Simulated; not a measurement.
**RaHgO2 (BaHgO2-type): the equilibrium volume**

At what volume is RaHgO2 (BaHgO2-type) free of pressure? The cell was built by placing the elements on the sites of a structure type; the runs don't test whether it is the stable form.

Program: an electronic-structure code. Level of theory: DFT PBE, scalar-relativistic, plane waves, PAW. These are calculated values, not measurements.

## (1) The structure to begin with

Symmetry: R-3m, No. 166, trigonal system. Conventional cell: a = 4.384 Å, b = 4.384 Å, c = 20.560 Å, α = 90.00°, β = 90.00°, γ = 120.00°. Around Ra (site symmetry -3m) lie 6 O at 2.86 Å. Around Hg (site symmetry -3m) lie 2 O at 2.09 Å. O (site symmetry 3m) has 1 Hg at 2.09 Å and 3 Ra at 2.86 Å as nearest neighbours.

Structure file:

```xyz
4
Lattice="2.1922 1.2657 6.8532 -2.1922 1.2657 6.8532 0.0000 -2.5313 6.8532" Properties=species:S:1:pos:R:3 pbc="T T T"
Ra    0.0000    0.0000   10.2798
Hg    0.0000    0.0000    0.0000
O     0.0000    0.0000   18.4706
O     0.0000    0.0000    2.0891
```

## (2) The first run (PBE, 6×6×6 mesh)

Contents of input.yaml:

```yaml
crystal:
  lattice:
    - [2.1921718259, 1.2656509939, 6.853212869]
    - [-2.1921718259, 1.2656509939, 6.853212869]
    - [0.0, -2.5313019876, 6.853212869]
  atoms:
    - { symbol: Ra, position: [0.5, 0.5, 0.5] }
    - { symbol: Hg, position: [0.0, 0.0, 0.0] }
    - { symbol: O, position: [0.89838905, 0.89838905, 0.89838905] }
    - { symbol: O, position: [0.10161095, 0.10161095, 0.10161095] }
basis:
  ecutwfc: 600
  ecutrho_ratio: 5
kpoints:
  mp_grid: { grid: [6, 6, 6] }
hamiltonian:
  xc: pbe
scf:
  occupations: { method: gaussian, width: 0.05 }
output:
  forces: true
  stress: true
  eigenvalues: true
```

Log (excerpt; [...] marks lines left out):

```text
Warning: RAYON_NUM_THREADS=2 ignored (pool sized by the plan → 2); use --threads N
[...]
Pseudopotentials: kind: paw
Pseudopotential: Ra, paw, valence charge 20, recommended cutoff 540 eV (normal), Ra.paw
Pseudopotential: Hg, paw, valence charge 20, recommended cutoff 420 eV (normal), Hg.paw
Pseudopotential: O, paw, valence charge 6, recommended cutoff 420 eV (normal), O.paw
Functional definition: PBE
[...]
Crystal: 4 atoms, lattice volume = 114.086 Å³
Basis set: ecut = 600 eV, 3771 PW (Γ), FFT grids on a1−a3, a2−a3, a3, exchange–correlation on 80×80×144 points (8 copies of the dense FFT grid, shifted against one another)
Bands: 32, of which v1, the nominal top of the filled ones, is band 26 counted from 1 (25 counted from 0)
[...]
SCF iter  10: F=-30307.620142 eV  HF=-30307.620142 eV  |F-HF|=2.74e-8  |Δ(HF+E_count)|=   5.33e-7  Δρ=2.71e-6  dr2=1.01e-8  ethr=1.92e-10  ⟨swp⟩=10.4  Hψ=5816  notcnv=0
[...]
SCF converged after 10 iterations
Free energy (F): -30307.620142 eV
[...]
E sigma→0 (E₀):  -30307.620142 eV
Fermi energy:    6.637027 eV
[...]
--- Forces (eV/Å), atoms counted from 1 ---
  atom   1  Ra     0.00000000    -0.00000000    -0.00000000
  atom   2  Hg     0.00000000     0.00000000     0.00000000
  atom   3  O      0.00000000     0.00000000     1.18317061
  atom   4  O      0.00000000    -0.00000000    -1.18317061
[...]
--- Stress (GPa, compression-positive) ---
       -1.607906       0.000000       0.000000
        0.000000      -1.607906      -0.000000
        0.000000      -0.000000     -10.247138
  P = ⅓ Tr σ = -4.4876 GPa (-44.876 kbar)
--- Band table (eV; the first three rows and the last of 32) ---
[...]
```

Run time: 8.9 s. Hardware: 2 threads of an x86-64 CPU, shared host; peak memory 0.76 GiB.

Result: volume 28.522 Å³/atom, pressure -4.49 GPa, mesh gap 1.65 eV.

## (3) Shape and atoms relaxed at this volume (PBE, 6×6×6 mesh)

input.yaml: that of step 2 with these lines changed.

```diff
@@ -2,4 +2,4 @@
   lattice:
-    - [2.1921718259, 1.2656509939, 6.853212869]
-    - [-2.1921718259, 1.2656509939, 6.853212869]
+    - [2.1921718259, 1.2656509938, 6.853212869]
+    - [-2.1921718259, 1.2656509938, 6.853212869]
     - [0.0, -2.5313019876, 6.853212869]
@@ -23 +23,5 @@
   eigenvalues: true
+relax:
+  f_tol: 0.04
+  max_steps: 40
+  cell: { stress_tol: 0.4, fix: [volume] }
```

Log:

```text
Warning: RAYON_NUM_THREADS=2 ignored (pool sized by the plan → 2); use --threads N
basis.fft_grid_basis auto: the FFT boxes are laid along the combinations [[1, 0, -1], [0, 1, -1], [0, 0, 1]] of the cell's own vectors, 4.384, 4.384 and 7.306 Å long. The dense box has 40×40×72 points. Along the cell's own vectors, as sized, it would have 72×72×72, 3.24 times as many. Of the 12 symmetry operations that the crystal satisfies within crystal.symmetry.tolerance (time reversal apart; of a slab, those that keep its plane) the dense box along the cell's own vectors carries 12, and the one as laid loses 8 of those. basis.fft_grid_basis: typed keeps the cell's own vectors: state it where this run's energies or levels are differenced outside the engine with another run's, or held beside a run that keeps those vectors.
Engine: dft, x86_64-unknown-linux-gnu
Pseudopotentials: kind: paw
Pseudopotential: Ra, paw, valence charge 20, recommended cutoff 540 eV (normal), Ra.paw
Pseudopotential: Hg, paw, valence charge 20, recommended cutoff 420 eV (normal), Hg.paw
Pseudopotential: O, paw, valence charge 6, recommended cutoff 420 eV (normal), O.paw
Functional definition: PBE
  parameter kappa = 0.804
  parameter beta = 0.06672455060314922
  exchange = pbe_x(kappa = kappa, mu = beta*pi^2/3)
  correlation = pbe_c(beta = beta)
Crystal: 4 atoms, lattice volume = 114.086 Å³
Basis set: ecut = 600 eV, 3771 PW (Γ), FFT grids on a1−a3, a2−a3, a3, exchange–correlation on 80×80×144 points (8 copies of the dense FFT grid, shifted against one another)
Bands: 32, of which v1, the nominal top of the filled ones, is band 26 counted from 1 (25 counted from 0)
Symmetry: 12 space group operations
Space group: R-3m (ITA 166), of the structure as read, at distance tolerance 4.9e-5 Å
k-points: 32 of 216
Non-local potential: Ra, projectors of the file, l = 0: 3, l = 1: 3, l = 2: 3, l = 3: 3
Non-local potential: Hg, projectors of the file, l = 0: 3, l = 1: 2, l = 2: 2, l = 3: 1
Non-local potential: O, projectors of the file, l = 0: 2, l = 1: 2, l = 2: 1
PAW form: soft (Blöchl's): semilocal exchange-correlation on the pseudo side does not see the compensation charge
PAW one-centre angular grid: Ra, 590 points (default); XC on 64 Gauss nodes
PAW one-centre angular grid: Hg, 590 points (default); XC on 64 Gauss nodes
PAW one-centre angular grid: O, 110 points (default); XC on 64 Gauss nodes
Initial density: superposition of atomic densities (chi_scale 0.1, normalization cell, long waves kept (reshape's long-wave potential 0.07 eV rms))
Initial wavefunctions: pseudopotential atomic-orbital guess
Functional: x = pbe(κ = 0.804, μ = 0.2195149727645171), c = pbe(β = 0.06672455060314922)
SCF iter   1: F=—  HF=-30311.821178 eV  |F-HF|=—  |Δ(HF+E_count)|=         —  Δρ=8.01e-2  dr2=1.31e1  ethr=3.10e-3  ⟨swp⟩=11.7  Hψ=6172  notcnv=0  defer=1
preconditioner: auto → Resta (q_TF=auto, 2.393 Å⁻¹)  ε∞=4.6  [insulator: Δε(μ)=1.383 eV  Ē_g=10.431 eV  σ=0.050 eV  W_gap=1.00  n_scr=28 (ndim 8)  ℏωp=19.7 eV  f_vac=0.125  D(μ)=0.00/eV (n_scr^D=0)  ε∞_Penn≈4.6]
SCF iter   2: F=—  HF=-30308.786388 eV  |F-HF|=—  |Δ(HF+E_count)|=    3.03e0  Δρ=3.47e-2  dr2=3.48e0  ethr=3.10e-3  ⟨swp⟩=4.5  Hψ=2268  notcnv=0  defer=44
SCF iter   3: F=—  HF=-30307.950184 eV  |F-HF|=—  |Δ(HF+E_count)|=   8.36e-1  Δρ=2.33e-2  dr2=9.61e-1  ethr=3.10e-3  ⟨swp⟩=4.7  Hψ=1977  notcnv=0  defer=44
SCF iter   4: F=—  HF=-30307.630280 eV  |F-HF|=—  |Δ(HF+E_count)|=   3.20e-1  Δρ=5.72e-3  dr2=9.05e-2  ethr=1.85e-3  ⟨swp⟩=4.1  Hψ=2101  notcnv=0  defer=49
SCF iter   5: F=—  HF=-30307.614447 eV  |F-HF|=—  |Δ(HF+E_count)|=   1.58e-2  Δρ=2.40e-3  dr2=1.02e-2  ethr=1.74e-4  ⟨swp⟩=4.9  Hψ=1922  notcnv=0  defer=48
SCF iter   6: F=—  HF=-30307.619078 eV  |F-HF|=—  |Δ(HF+E_count)|=   4.63e-3  Δρ=8.84e-4  dr2=1.14e-3  ethr=1.97e-5  ⟨swp⟩=2.1  Hψ=1847  notcnv=0  defer=48
SCF iter   7: F=—  HF=-30307.620076 eV  |F-HF|=—  |Δ(HF+E_count)|=   9.99e-4  Δρ=1.93e-4  dr2=4.65e-5  ethr=2.19e-6  ⟨swp⟩=2.0  Hψ=1552  notcnv=0  defer=48
SCF iter   8: F=—  HF=-30307.620133 eV  |F-HF|=—  |Δ(HF+E_count)|=   5.66e-5  Δρ=4.41e-5  dr2=2.70e-6  ethr=8.95e-8  ⟨swp⟩=2.0  Hψ=1436  notcnv=0  defer=48
SCF iter   9: F=—  HF=-30307.620141 eV  |F-HF|=—  |Δ(HF+E_count)|=   8.53e-6  Δρ=9.95e-6  dr2=1.25e-7  ethr=5.20e-9  ⟨swp⟩=2.0  Hψ=1436  notcnv=0  defer=48
SCF iter  10: F=-30307.620142 eV  HF=-30307.620142 eV  |F-HF|=2.79e-8  |Δ(HF+E_count)|=   5.42e-7  Δρ=2.72e-6  dr2=1.02e-8  ethr=1.92e-10  ⟨swp⟩=15.2  Hψ=6706  notcnv=0
SCF 1 converged in 10 iterations: F = -30307.620142 eV  dr2 = 1.02e-8
relax step   1: F+E_penalty+E_count = -30307.62014190 eV  Δ(F+E_penalty+E_count) = +0.000e0 eV  max|allowed force component| = 1.183e0 eV/Å  Δτ_max = 0.0000 Å  P = -4.488 GPa  Ω = 114.086 Å³  fix = [volume]  reactions: volume -4.488 GPa  (10 SCF iters, dr2 threshold 1.00e-7 eV, accepted)
[... 13 lines left out ...]
relax step   2: F+E_penalty+E_count = -30307.76379354 eV  Δ(F+E_penalty+E_count) = -1.437e-1 eV  max|allowed force component| = 1.931e-1 eV/Å  Δτ_max = 0.0121 Å  P = -2.833 GPa  Ω = 114.086 Å³  energy of the carried Pulay correction = +1.159e-17 eV  fix = [volume]  reactions: volume -2.833 GPa  (7 SCF iters, dr2 threshold 4.00e-7 eV, accepted)
[... 9 lines left out ...]
relax step   3: F+E_penalty+E_count = -30307.76656220 eV  Δ(F+E_penalty+E_count) = -2.769e-3 eV  max|allowed force component| = 5.120e-2 eV/Å  Δτ_max = 0.0019 Å  P = -2.426 GPa  Ω = 114.086 Å³  energy of the carried Pulay correction = +6.570e-17 eV  fix = [volume]  reactions: volume -2.426 GPa  (5 SCF iters, dr2 threshold 4.00e-7 eV, accepted)
[... 7 lines left out ...]
relax step   4: F+E_penalty+E_count = -30307.76671432 eV  Δ(F+E_penalty+E_count) = -1.521e-4 eV  max|allowed force component| = 5.339e-3 eV/Å  Δτ_max = 0.0019 Å  P = -2.505 GPa  Ω = 114.086 Å³  energy of the carried Pulay correction = +5.604e-17 eV  fix = [volume]  reactions: volume -2.505 GPa  (4 SCF iters, dr2 threshold 1.64e-7 eV, accepted)
[... 10 lines left out ...]
relax step   5: F+E_penalty+E_count = -30307.76667029 eV  Δ(F+E_penalty+E_count) = +4.403e-5 eV  max|allowed force component| = 5.490e-3 eV/Å  Δτ_max = 0.0000 Å  P = -2.506 GPa  Ω = 114.086 Å³  fix = [volume]  reactions: volume -2.506 GPa  stress off target by 4.80e-3 GPa on what of the cell is left free  SCF on the basis re-selected at this cell (its energy is not comparable with the rows above)  (4 SCF iters)
basis re-selected at this cell: Δ(F+E_penalty+E_count) = +4.403e-5 eV, ΔP = -0.001 GPa vs the last step (what re-selecting the basis moved, of the pressure what is left beyond the Pulay correction that the steps carried, after the strain that the cell walked since its last selection, with what the two solves' SCF thresholds leave and, on support functions, any second-order correction that the steps lacked; it is no measure of the basis error at this ecutwfc). The dense FFT grid was sized anew with the basis: this SCF ran on 40×40×64 points, the steps before it on 40×40×72, so part of this shift can come from that change (see relax.cell in the input reference). This SCF's stress stands 4.80e-3 GPa from its target on what of the cell is left free (relax.cell.stress_tol is 4.00e-1 GPa) and its largest allowed force component is 5.49e-3 eV/Å (relax.f_tol is 4.00e-2 eV/Å): within both
SCF converged after 4 iterations
Free energy (F): -30307.766670 eV
Harris-Foulkes:  -30307.766666 eV  (|F-HF|=3.97e-6)
Internal energy: -30307.766670 eV  (E = F + TS)
E sigma→0 (E₀):  -30307.766670 eV
Fermi energy:    6.976356 eV
--- Per-component energies (eV) ---
  E_band       = -1156.393011
  E_kinetic    = 1273.444288
  E_local      = -7601.428618  (includes V_loc(G=0)·N_el)
  E_nonlocal   = 653.065866
  E_hartree    = 3047.466129
  E_xc         = -965.952072
  E_vxc        = -644.496233  (∫ρ·V_xc dr)
  E_paw        = -21686.770992  (= ΣΔE_a)
  E_vpaw       = -931.910262  (= ΣTr[D̂ρ^β])
  E_aug_tail   = 0.000605  (compensation charges beyond the density's cutoff)
  E_ewald      = -5027.591875
  E_smearing   = -0.000000  (= −TS)
  E_closure    = -0.000000  (closes the sum)
  Σ components = -30307.766670   (vs F -30307.766670, Δ=0.00e0)
--- Forces (eV/Å), atoms counted from 1 ---
  atom   1  Ra    -0.00000000     0.00000000     0.00000000
  atom   2  Hg     0.00000000     0.00000000     0.00000000
  atom   3  O      0.00000000    -0.00000000     0.00549045
  atom   4  O     -0.00000000     0.00000000    -0.00549045
  max |Σ_I F_I| component: 1.16e-18 eV/Å
--- Stress (GPa, compression-positive) ---
       -2.503226       0.000000      -0.000000
        0.000000      -2.503226       0.000000
       -0.000000       0.000000      -2.510419
  P = ⅓ Tr σ = -2.5056 GPa (-25.056 kbar)
--- Band table (eV; the first three rows and the last of 32) ---
  k-point 0: bands = ["-107.9768", "-56.5290", "-56.3573", "-56.3573", "-55.4730", "-55.4590", "-55.4590", "-55.4323", "-55.4323", "-21.4675", "-10.3852", "-9.8951", "-3.1453", "-2.9819", "-2.9819", "-0.5249", "-0.0450", "-0.0450", "0.3102", "0.3102", "2.1520", "4.1347", "5.0863", "5.0863", "5.1435", "5.1435", "8.0222", "12.3563", "12.3850", "12.6875", "12.6875", "12.9540"]
[... 3 lines left out ...]
--- Relaxed structure (4 steps of the walk, 4 accepted, 1 SCFs on fresh bases) ---
  F+E_penalty+E_count = -30307.76667029 eV   max|allowed force component| = 5.490e-3 eV/Å   (the final SCF, on the basis selected at the relaxed cell)
  cell:  # Å, volume = 114.0864 Å³
    - [2.236699850006163, 1.2913592604974535, 6.583062648992921]
    - [-2.236699850006163, 1.2913592604974535, 6.583062648992921]
    - [5.5377667830583736e-33, -2.582718520994908, 6.583062648992921]
  atoms:
    - { symbol: Ra, position: [0.5, 0.5, 0.5000000000000001] }
    - { symbol: Hg, position: [-3.955087173017118e-20, -3.955087173017075e-20, -3.9550871730171055e-20] }
    - { symbol: O, position: [0.8989776860894853, 0.8989776860894853, 0.8989776860894854] }
    - { symbol: O, position: [0.10102231391051471, 0.10102231391051471, 0.10102231391051472] }
```

Wall time 37 s (2 threads of an x86-64 CPU, shared host); peak memory 0.79 GiB.

The steps of the relaxation:

| step | energy from step 1 (meV/atom) | largest force component (eV/Å) | pressure (GPa) | volume (Å³/atom) |
| --- | --- | --- | --- | --- |
| 1 | 0.0 | 1.183 | -4.49 | 28.522 |
| 2 | -35.9 | 0.193 | -2.83 | 28.522 |
| 3 | -36.6 | 0.051 | -2.43 | 28.522 |
| 4 | -36.6 | 0.005 | -2.50 | 28.522 |
| 5 | -36.6 | 0.005 | -2.51 | 28.522 |

Step 1 is the start. Step 5 repeats the geometry before it on a plane-wave basis chosen anew for the final cell, which leaves the energy as it was.

Read off: volume 28.522 Å³/atom, pressure -2.51 GPa, gap on the mesh 2.09 eV.

(Part 1 of 4 ends here.)
